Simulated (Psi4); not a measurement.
# SiClF2 (SMILES F[Si](F)Cl) at U-wB97X-D/cc-pV(Q+d)Z (density fitting, sweep point 6)

What is the vertical electron affinity of SiClF2 at U-wB97X-D/cc-pV(Q+d)Z (density fitting, sweep point 6)? 

The results are computed with Psi4 1.11.

## Step 1: Starting point

SiClF2: 4 atoms, total charge 0, spin state doublet. As SMILES, `F[Si](F)Cl`. Geometry: relaxed at PBE0-D4/def2-TZVP.

Bond lengths: F1–Si2 1.585 Å, Si2–F3 1.585 Å, Si2–Cl4 2.036 Å. Angles: F1–Si2–F3 107.0°, F1–Si2–Cl4 108.9°, F3–Si2–Cl4 108.9°.

## Step 2: The energy at U-wB97X-D/cc-pV(Q+d)Z (density fitting, sweep point 6)

Contents of job.py:

```python
import psi4

psi4.set_memory('1600 MB')
psi4.set_num_threads(1)
psi4.core.set_output_file('run.log', False)

mol = psi4.geometry("""
0 2
F      1.308200     0.129000     0.798000
Si     0.221200    -0.316500    -0.265700
F     -0.871800    -1.157400     0.514900
Cl    -0.657600     1.344900    -1.047300
symmetry c1
""")

psi4.set_options({
    'basis': 'cc-pV(Q+d)Z',
    'reference': 'uks',
    'puream': True,
    'scf_type': 'df',
    'dft_radial_points': 99,
    'dft_spherical_points': 590,
    'maxiter': 150,
})

e_tot, wfn = psi4.energy('wb97x-d', molecule=mol, return_wfn=True)
print(f'total energy {e_tot:.8f} hartree = {e_tot * 27.211386:.5f} eV')
```

Run with:

```sh
$ python job.py
```

run.log:

```text
[...]
  Running in c1 symmetry.
[...]
  Nuclear repulsion =  217.599299908054007
[...]
  Multiplicity = 2
[...]
  Nalpha       = 25
  Nbeta        = 24
[...]
    Number of basis functions: 238
[...]
   @DF-UKS iter   1:  -949.48859530600441   -4.45285e-01   2.43703e-03 ADIIS/DIIS
[...]
   @DF-UKS iter   8:  -949.58665368785284   -3.14374e-07   5.05361e-07 DIIS
[...]
   @S^2 Observed:                7.514815190E-01
[...]
    Orbital Energies [Eh]
    ---------------------
    Alpha Occupied:
       1A   -101.753806     2A    -66.413453     3A    -24.830771
       4A    -24.830749     5A     -9.614625     6A     -7.361112
       7A     -7.355182     8A     -7.354730     9A     -5.505304
      10A     -3.852128    11A     -3.850443    12A     -3.850265
      13A     -1.337611    14A     -1.318891    15A     -0.958673
      16A     -0.684872    17A     -0.617819    18A     -0.591056
      19A     -0.586493    20A     -0.555710    21A     -0.539997
      22A     -0.529066    23A     -0.452499    24A     -0.445139
      25A     -0.341769
    Alpha Virtual:
[...]
  @DF-UKS Final Energy:  -949.58665368785284
   => Energetics <=
    Nuclear Repulsion Energy =            217.5992999080540073
    One-Electron Energy =               -1748.8357412709208347
    Two-Electron Energy =                 632.4819365843364949
    DFT Exchange-Correlation Energy =     -50.8316361487746207
    Empirical Dispersion Energy =          -0.0005127605479341
    VV10 Nonlocal Energy =                  0.0000000000000000
    Total Energy =                       -949.5866536878528450
[...]
 Multipole Moments:
 ------------------------------------------------------------------------------------
     Multipole            Electronic (a.u.)      Nuclear  (a.u.)        Total (a.u.)
 ------------------------------------------------------------------------------------
 L = 1.  Multiply by 2.5417464519 to convert [e a0] to [Debye]
 Dipole X            :          0.1522173           -0.0394346            0.1127827
 Dipole Y            :         -0.3596242            0.2454116           -0.1142126
 Dipole Z            :          0.4603851           -0.8120431           -0.3516580
 Magnitude           :                                                    0.3865589
[...]
```

Standard output:

```text
total energy -949.58665369 hartree = -25839.56897 eV
```

It took 23 s on 1 thread of AMD EPYC 9R45 (Zen 5), shared host; peak memory 1.3 GiB.

## Step 3: The singlet anion

Contents of job.py:

```python
import psi4

psi4.set_memory(1600000000)
psi4.set_num_threads(1)
psi4.core.set_output_file('psi4.out', False)

mol = psi4.geometry("""
-1 1
F      1.308200     0.129000     0.798000
Si     0.221200    -0.316500    -0.265700
F     -0.871800    -1.157400     0.514900
Cl    -0.657600     1.344900    -1.047300
symmetry c1
""")

psi4.set_options({
    'puream': True,
    'scf_type': 'df',
    'dft_radial_points': 99,
    'dft_spherical_points': 590,
})

e_tot, wfn = psi4.energy('wb97x-d/cc-pV(Q+d)Z', return_wfn=True)
print('E =', round(e_tot, 9))
```

Run with:

```sh
$ python job.py
```

psi4.out:

```text
[...]
  Running in c1 symmetry.
[...]
  Nuclear repulsion =  217.599299908054007
[...]
  Multiplicity = 1
[...]
  Nalpha       = 25
  Nbeta        = 25
[...]
    Number of basis functions: 238
[...]
   @DF-RKS iter   1:  -949.49393309726656   -4.50623e-01   2.78027e-03 DIIS/ADIIS
[...]
   @DF-RKS iter   8:  -949.64160149503550   -2.57969e-07   6.00260e-07 DIIS
[...]
    Orbital Energies [Eh]
    ---------------------
    Doubly Occupied:
       1A   -101.525694     2A    -66.115982     3A    -24.596517
       4A    -24.596493     5A     -9.388833     6A     -7.133109
       7A     -7.129801     8A     -7.129503     9A     -5.212186
      10A     -3.558677    11A     -3.558435    12A     -3.553631
      13A     -1.106341    14A     -1.088488    15A     -0.735933
      16A     -0.451103    17A     -0.389317    18A     -0.365381
      19A     -0.355450    20A     -0.329583    21A     -0.315930
      22A     -0.301184    23A     -0.236787    24A     -0.232889
      25A     -0.040826
[...]
  @DF-RKS Final Energy:  -949.64160149503550
   => Energetics <=
    Nuclear Repulsion Energy =            217.5992999080540073
    One-Electron Energy =               -1760.5707016322958225
    Two-Electron Energy =                 644.3079894127158695
    DFT Exchange-Correlation Energy =     -50.9776764229616575
    Empirical Dispersion Energy =          -0.0005127605479341
    VV10 Nonlocal Energy =                  0.0000000000000000
    Total Energy =                       -949.6416014950355020
[...]
 Multipole Moments:
 ------------------------------------------------------------------------------------
     Multipole            Electronic (a.u.)      Nuclear  (a.u.)        Total (a.u.)
 ------------------------------------------------------------------------------------
 L = 1.  Multiply by 2.5417464519 to convert [e a0] to [Debye]
 Dipole X            :         -0.4864045           -0.0394346           -0.5258391
 Dipole Y            :          0.5048806            0.2454116            0.7502922
 Dipole Z            :          1.4503655           -0.8120431            0.6383224
 Magnitude           :                                                    1.1166471
[...]
```

On the terminal:

```text
E = -949.641601495
```

It took 15 s on 1 thread of AMD EPYC 9R45 (Zen 5), shared host; peak memory 1.3 GiB.

## Step 4: Summary of results

At U-wB97X-D/cc-pV(Q+d)Z (density fitting, sweep point 6):

| quantity | value |
| --- | --- |
| doublet SiClF2: total energy | -949.58665 Eh |
| doublet SiClF2: dipole moment | 0.98 D |
| doublet SiClF2: HOMO energy (highest over α and β) | -9.30 eV |
| doublet SiClF2: LUMO energy (lowest over α and β) | -2.14 eV |
| doublet SiClF2: dispersion energy | -1.35 kJ/mol |
| doublet SiClF2: ⟨S²⟩ | 0.751 |
| singlet anion: total energy | -949.64160 Eh |
| singlet anion: HOMO energy | -1.11 eV |
| singlet anion: LUMO energy | 7.55 eV |
| singlet anion: HOMO–LUMO gap (to an unbound level, set by the basis) | 8.66 eV |
| singlet anion: dispersion energy | -1.35 kJ/mol |
| vertical electron affinity (to the singlet anion) | 1.495 eV |

At fixed nuclei the extra electron is bound by 1.50 eV (144 kJ/mol).
